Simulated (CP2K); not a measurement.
# PM6 run of CH6SSi2 (SMILES S[SiH]1C[SiH2]1)

What is the vertical electron affinity of CH6SSi2 at PM6? 

The results are computed with CP2K 2026.2.

2 further runs of the same task are left out: 2 set aside as unsound or not needed.

### 1 The system as given

CH6SSi2: 10 atoms, total charge 0, spin state singlet. As SMILES, `S[SiH]1C[SiH2]1`. The shape is that of a GFN2-xTB optimisation. This is one conformer, not always the lowest.

Bond lengths: S1–Si2 2.170 Å, Si2–C3 1.925 Å, Si2–Si4 2.288 Å, C3–Si4 1.927 Å, S1–H5 1.324 Å, Si2–H6 1.458 Å, C3–H7 1.083 Å, C3–H8 1.083 Å, Si4–H9 1.458 Å, Si4–H10 1.458 Å. Some angles: S1–Si2–C3 112.0°, S1–Si2–Si4 117.7°, C3–Si2–Si4 53.6°, Si2–C3–Si4 72.9°, Si2–Si4–C3 53.5°, S1–Si2–H6 106.1°, C3–Si2–H6 118.5°, Si4–Si2–H6 135.1°, Si2–S1–H5 96.0°, Si2–C3–H7 117.1°.

### 2 Energy and forces at PM6

The input, run.inp:

```
&GLOBAL
  PROJECT_NAME run
  RUN_TYPE ENERGY_FORCE
  PRINT_LEVEL MEDIUM
&END GLOBAL

&FORCE_EVAL
  METHOD QS
  &DFT
    # Quickstep
    &QS
      METHOD PM6
      EPS_DEFAULT 1.0E-10
      &SE
        &COULOMB
          CUTOFF [angstrom] 50
          RC_RANGE [angstrom] 0
        &END COULOMB
        &EXCHANGE
          CUTOFF [angstrom] 50
          RC_RANGE [angstrom] 0
        &END EXCHANGE
      &END SE
    &END QS
    &POISSON
      PERIODIC NONE
      POISSON_SOLVER ANALYTIC
    &END POISSON
    &SCF
      SCF_GUESS ATOMIC
      EPS_SCF 1.0E-07
      MAX_SCF 80
      ADDED_MOS 8
      &DIAGONALIZATION
        ALGORITHM STANDARD
      &END DIAGONALIZATION
      &MIXING
        METHOD DIRECT_P_MIXING
        ALPHA 0.4
      &END MIXING
    &END SCF
    # extra output
    &PRINT
      &MOMENTS
        PERIODIC F
        REFERENCE COM
        MAX_MOMENT 1
      &END MOMENTS
      &MO ON
        ENERGIES T
        OCCUPATION_NUMBERS T
        NDIGITS 6
        &EACH
          QS_SCF 0
        &END EACH
        ADD_LAST NUMERIC
      &END MO
      &HIRSHFELD OFF
      &END HIRSHFELD
    &END PRINT
  &END DFT
  # structure
  &SUBSYS
    # box in angstrom
    &CELL
      ABC 12.5 12.5 11.3
      PERIODIC NONE
    &END CELL
    &COORD
      S     -2.583110     0.266720    -0.237150
      Si    -0.618980     0.621380     0.614200
      C      0.790830     0.206070    -0.629100
      Si     0.822260    -1.150930     0.738110
      H     -2.365540     0.923740    -1.365550
      H     -0.663950     1.959450     1.192150
      H      1.631290     0.887300    -0.666760
      H      0.527390    -0.098000    -1.634850
      H      0.494140    -2.517190     0.347310
      H      1.965660    -1.098560     1.641630
    &END COORD
    &TOPOLOGY
      &CENTER_COORDINATES
      &END CENTER_COORDINATES
    &END TOPOLOGY
  &END SUBSYS
  # extra output
  &PRINT
    &FORCES ON
    &END FORCES
  &END PRINT
&END FORCE_EVAL
```

Command:

```bash
$ OMP_NUM_THREADS=1 cp2k.psmp run.inp > run.out
```

Standard output:

```text
CP2K| version string:                                       CP2K version 2026.2
[...]
 GLOBAL| Method name                                                        CP2K
[...]
 GLOBAL| Run type                                                   ENERGY_FORCE
[...]
                             - Atoms:                                         10
[...]
                             - Spherical basis functions:                     37
[...]
 Number of electrons:                                                         24
[...]
     1 P_Mix/Diag. 0.40E+00    0.0     0.77322403       -13.9844889403 -1.40E+01
[...]
    35 DIIS/Diag.  0.92E-07    0.0     0.00000009       -19.2592849503 -4.97E-14
  *** SCF run converged in    35 steps ***
  Core-core repulsion energy [eV]:                           1137.40603783113511
  Core Hamiltonian energy [eV]:                              -799.25506213646884
  Two-electron integral energy [eV]:                        -1724.44554256030756
  Electronic energy [eV]:                                   -1661.47783341662262
  Total energy [eV]:                                         -524.07179558548739
  Atomic reference energy [eV]:                               524.52935803235482
  Heat of formation [kcal/mol]:                                10.55164152807196
[...]
 SE_DIPOLE| Moment [Debye]         -2.43556361      -0.04816706      -0.28710719
 SE_DIPOLE| Derivative [a.u.]       0.00000000       0.00000000       0.00000000
 ENERGY| Total FORCE_EVAL ( QS ) energy [hartree]            -19.259284950302863
 FORCES| Atomic forces [hartree/bohr]
 FORCES|   Atom     x               y               z               |f|
 FORCES|      1 -2.70865754E-03 -8.69018858E-03  1.48101737E-02   1.73838272E-02
 FORCES|      2  3.81651634E-02 -4.92241572E-02 -1.27718317E-02   6.35823642E-02
 FORCES|      3 -1.36923357E-02 -1.29706712E-02  3.18512033E-02   3.70164493E-02
 FORCES|      4 -3.78143868E-02  6.13864955E-02 -1.41856442E-02   7.34810328E-02
 FORCES|      5 -5.81231885E-04  8.83232419E-03 -1.65221896E-02   1.87438131E-02
 FORCES|      6  3.15704674E-03  5.69952991E-03  5.03394047E-03   8.23359836E-03
 FORCES|      7  5.99752398E-03  5.57561265E-03 -4.37640118E-03   9.28496837E-03
 FORCES|      8  5.19129930E-04  6.71077767E-04 -7.76137210E-03   7.80760771E-03
 FORCES|      9 -3.48738274E-04 -7.97140472E-03 -6.63749257E-04   8.00658946E-03
 FORCES|     10  7.30648621E-03 -3.30861829E-03  4.58587053E-03   9.23915063E-03
 FORCES| Sum    -1.78676518E-16  9.71445147E-17  2.60208521E-16
 FORCES| Total atomic force                                       3.30258731E-16
[...]
```

Wall time 1.4 s (1 thread of Intel Xeon Platinum 8488C (Sapphire Rapids), shared host); peak memory 0.19 GiB.

### 3 The doublet anion, same level

The input, mol.inp:

```
&FORCE_EVAL
   METHOD Quickstep
   &DFT
      CHARGE -1
      MULTIPLICITY 2
      LSD T
      # Quickstep
      &QS
         METHOD PM6
         EPS_DEFAULT 1.0E-10
         &SE
            &COULOMB
               CUTOFF [angstrom] 50
               RC_RANGE [angstrom] 0
            &END COULOMB
            &EXCHANGE
               CUTOFF [angstrom] 50
               RC_RANGE [angstrom] 0
            &END EXCHANGE
         &END SE
      &END QS
      # isolated system
      &POISSON
         PERIODIC NONE
         POISSON_SOLVER ANALYTIC
      &END POISSON
      &SCF
         SCF_GUESS ATOMIC
         EPS_SCF 1.0E-07
         MAX_SCF 50
         &OT
            MINIMIZER DIIS
            PRECONDITIONER FULL_ALL
         &END OT
         &OUTER_SCF
            EPS_SCF 1.0E-07
            MAX_SCF 8
         &END OUTER_SCF
      &END SCF
      &PRINT
         &MOMENTS
            PERIODIC F
            REFERENCE COM
            MAX_MOMENT 1
         &END MOMENTS
         &MO_CUBES
            NLUMO 5
            NHOMO -1
            WRITE_CUBE F
         &END MO_CUBES
         &HIRSHFELD OFF
         &END HIRSHFELD
      &END PRINT
   &END DFT
   &SUBSYS
      # box in angstrom
      &CELL
         ABC 12.5 12.5 11.3
         PERIODIC NONE
      &END CELL
      &COORD
         S     -2.583110     0.266720    -0.237150
         Si    -0.618980     0.621380     0.614200
         C      0.790830     0.206070    -0.629100
         Si     0.822260    -1.150930     0.738110
         H     -2.365540     0.923740    -1.365550
         H     -0.663950     1.959450     1.192150
         H      1.631290     0.887300    -0.666760
         H      0.527390    -0.098000    -1.634850
         H      0.494140    -2.517190     0.347310
         H      1.965660    -1.098560     1.641630
      &END COORD
      &TOPOLOGY
         &CENTER_COORDINATES
         &END CENTER_COORDINATES
      &END TOPOLOGY
   &END SUBSYS
   &PRINT
      &FORCES ON
      &END FORCES
   &END PRINT
&END FORCE_EVAL

&GLOBAL
   PROJECT mol
   RUN_TYPE ENERGY_FORCE
   PRINT_LEVEL MEDIUM
&END GLOBAL
```

Command:

```bash
$ OMP_NUM_THREADS=1 cp2k.psmp -i mol.inp -o mol.out
```

Standard output:

```text
CP2K| version string:                                       CP2K version 2026.2
[...]
 GLOBAL| Method name                                                        CP2K
[...]
 GLOBAL| Run type                                                   ENERGY_FORCE
[...]
                             - Atoms:                                         10
[...]
                             - Spherical basis functions:                     37
[...]
 Number of electrons:                                                         13
[...]
     1 OT DIIS     0.15E+00    0.0     0.12329736       -15.2641777844 -1.53E+01
[...]
     4 OT DIIS     0.15E+00    0.0     0.00000008       -19.2943301759 -1.66E-11
  *** SCF run converged in     4 steps ***
  Core-core repulsion energy [eV]:                           1137.40603783113511
  Core Hamiltonian energy [eV]:                              -818.68121498258097
  Two-electron integral energy [eV]:                        -1687.50049504247977
  Electronic energy [eV]:                                   -1662.43146250382074
  Total energy [eV]:                                         -525.02542467268563
  Atomic reference energy [eV]:                               524.52935803235482
  Heat of formation [kcal/mol]:                               -11.43956939351370
[...]
 SE_DIPOLE| Moment [Debye]         -1.64253120      -1.49385031       2.35045896
 SE_DIPOLE| Derivative [a.u.]       0.00000000       0.00000000       0.00000000
 *** WARNING in qs_scf_post_se.F:140 :: Printing of MO cube files not ***
 *** implemented for Semi-Empirical method.                           ***
 ENERGY| Total FORCE_EVAL ( QS ) energy [hartree]            -19.294330175952588
 FORCES| Atomic forces [hartree/bohr]
 FORCES|   Atom     x               y               z               |f|
 FORCES|      1 -3.98193612E-03 -2.06764841E-03  2.69849734E-03   5.23573043E-03
 FORCES|      2  1.73107503E-02 -4.90724443E-02  1.06872274E-02   5.31223465E-02
 FORCES|      3 -2.58279431E-03 -5.75348580E-03  1.30796756E-02   1.45207210E-02
 FORCES|      4 -3.78259803E-02  4.92757126E-02  6.15298149E-03   6.24240324E-02
 FORCES|      5 -6.66355358E-03  6.55972326E-03 -1.71272921E-02   1.95135094E-02
 FORCES|      6  7.53323637E-03  1.45290161E-02  1.97792653E-04   1.63670731E-02
 FORCES|      7  4.98361894E-03  4.13166916E-03 -3.41539106E-03   7.31929258E-03
 FORCES|      8 -3.07300510E-04  6.06774093E-04 -5.90327960E-03   5.94233274E-03
 FORCES|      9  3.63597260E-03 -1.30167257E-02 -6.92562438E-03   1.51861686E-02
 FORCES|     10  1.78979866E-02 -5.19259096E-03  5.55412698E-04   1.86442862E-02
 FORCES| Sum     7.87564458E-16  0.00000000E+00  2.87964097E-16
 FORCES| Total atomic force                                       8.38558941E-16
[...]
```

Wall time 3.3 s (1 thread of Intel Xeon Platinum 8488C (Sapphire Rapids), shared host); peak memory 0.19 GiB.

### 4 What came out

At PM6:

```
                                                  quantity           value
                             singlet CH6SSi2: total energy    -19.25928 Eh
                            singlet CH6SSi2: dipole moment          2.45 D
                              singlet CH6SSi2: HOMO energy        -7.96 eV
                              singlet CH6SSi2: LUMO energy        -0.61 eV
                            singlet CH6SSi2: HOMO–LUMO gap         7.35 eV
singlet CH6SSi2: heat of formation at this unrelaxed shape   10.6 kcal/mol
                 singlet CH6SSi2: largest force on an atom      3.779 eV/Å
                               doublet anion: total energy    -19.29433 Eh
  doublet anion: heat of formation at this unrelaxed shape  -11.4 kcal/mol
                   doublet anion: largest force on an atom      3.210 eV/Å
         vertical electron affinity (to the doublet anion)        0.954 eV
```

In words: At fixed nuclei the extra electron is bound by 0.95 eV (22.0 kcal/mol). The largest force (singlet CH6SSi2) is 3.78 eV/Å: the shape isn't a stationary point for this species at this level. A minimal valence basis can't be trusted even for the sign of an electron affinity.
